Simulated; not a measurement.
# CH4OSSi: vertical energies of changing the electron count in Python

What does it cost to change the electron count of CH4OSSi? The task is vertical energies of changing the electron count, for CH4OSSi.

Program: an electronic-structure code through its Python package. Level of theory: B3LYP/6-31G*. These are calculated values, not measurements.

**1. Starting point**

Bond lengths: O1–Si2 1.587 Å, Si2–C3 1.789 Å, Si2–S4 2.221 Å, C3–S4 1.715 Å, O1–H5 0.999 Å, Si2–H6 1.495 Å, C3–H7 1.142 Å, C3–H8 1.024 Å. Angles: O1–Si2–C3 117.5°, O1–Si2–S4 103.3°, O1–Si2–H6 115.3°, C3–Si2–S4 49.2°, C3–Si2–H6 124.3°, S4–Si2–H6 102.3°, Si2–O1–H5 117.8°, Si2–C3–S4 78.7°, Si2–C3–H7 115.0°, Si2–C3–H8 119.4°, S4–C3–H7 111.3°, S4–C3–H8 119.6°, H7–C3–H8 109.9°, Si2–S4–C3 52.2°.

No structure file is read: the coordinates are typed or built in the script.

**2. Script**

ch4ossi.py

```python
from dataclasses import dataclass

import dft as az


@dataclass(frozen=True)
class Settings:
    basis_set: str = "6-31G*"
    functional: str = "b3lyp"


opts = Settings()


def single_point(molecule, charge=0, unpaired=0):
    calc = (
        molecule.calculation()
        .basis(gaussian=opts.basis_set)
        .functional(opts.functional)
    )
    if charge:
        calc = calc.charge(charge)
    if unpaired:
        calc = calc.spin("collinear", total=unpaired)
    report = calc.run(threads=1, backend="cpu").report
    if report["published_state_doubts"]:
        print("  doubts:", report["published_state_doubts"])
    return report["free_energy_ev"]


def main() -> None:
    geometry_ang = [
        ("O", (-1.4998, 1.0579, -0.164)),
        ("Si", (-0.076, 0.6732, 0.4219)),
        ("C", (0.453, -1.0279, 0.2562)),
        ("S", (0.9028, -0.3845, -1.2687)),
        ("H", (-1.6651, 0.8889, -1.1351)),
        ("H", (0.8499, 1.8235, 0.6554)),
        ("H", (1.3706, -1.3103, 0.8744)),
        ("H", (-0.2432, -1.7779, 0.3041)),
    ]
    ch4ossi = az.Crystal.molecule()
    for symbol, xyz in geometry_ang:
        ch4ossi = ch4ossi.atom(symbol, xyz)

    parent = single_point(ch4ossi, 0, 0)
    cation = single_point(ch4ossi, 1, 1)
    print(f"E(N)   = {parent:.5f} eV")
    print(f"E(N-1) = {cation:.5f} eV  (1 unpaired)")
    print(f"vertical ionisation energy {cation - parent:.3f} eV")


if __name__ == "__main__":
    main()
```

**3. What the engine is handed**

The engine receives this input (first run):

```yaml
crystal:
  periodic: [false, false, false]
  atoms:
    - { symbol: O, position_ang: [-1.4998, 1.0579, -0.164] }
    - { symbol: Si, position_ang: [-0.076, 0.6732, 0.4219] }
    - { symbol: C, position_ang: [0.453, -1.0279, 0.2562] }
    - { symbol: S, position_ang: [0.9028, -0.3845, -1.2687] }
    - { symbol: H, position_ang: [-1.6651, 0.8889, -1.1351] }
    - { symbol: H, position_ang: [0.8499, 1.8235, 0.6554] }
    - { symbol: H, position_ang: [1.3706, -1.3103, 0.8744] }
    - { symbol: H, position_ang: [-0.2432, -1.7779, 0.3041] }
basis:
  gaussian:
    orbitals: "6-31G*"
hamiltonian:
  xc: b3lyp
```

**4. Running it**

Launch:

```console
$ python ch4ossi.py
```

Standard output:

```text
E(N)   = -21861.90640 eV
E(N-1) = -21853.41654 eV  (1 unpaired)
vertical ionisation energy 8.490 eV
```

It took 9.6 s on 1 thread of Arm Neoverse V2, shared host; peak memory 0.25 GiB.

**5. What changed from run to run**

The engine's inputs for the other runs:

Run 2, against run 1:

```diff
@@ -16,0 +17,4 @@
+magnetization:
+  spin_polarized: true
+  initial_magnetization: 1.0
+total_charge: 1.0
```

Lines on the test bed's own set-up are left out of the output.

**6. Run by run**

From the records of these 2 runs:

```csv
run,system,unpaired or total moment,energy (eV),<S²>,SCF cycles,CPU time (s)
1,CH4OSSi,not set,-21861.9064,0.00,17,2.4
2,"CH4OSSi, charge +1",1,-21853.4165,0.75,34,6.8
```

Totals carry meaning only in balanced differences at one level of theory.

**7. Summary of results**

| quantity | value |
| --- | --- |
| vertical ionisation energy | 8.490 eV |
| runs compared | 2 |

What this shows: The ionisation energy is a difference of two total energies at the neutral geometry. At this unrelaxed geometry removing an electron costs 8.49 eV. Reading the output:
- The geometry is a force-field or estimated start, not a minimum of this method, and the basis set is short of its limit. All parts are taken at fixed geometry, without zero-point energy. At an unrelaxed start these energies can be a whole eV from those at the minimum, and a small affinity can change sign.
- b3lyp holds the VWN-RPA fit, as in Gaussian; the form of ORCA and Turbomole is b3lyp5.
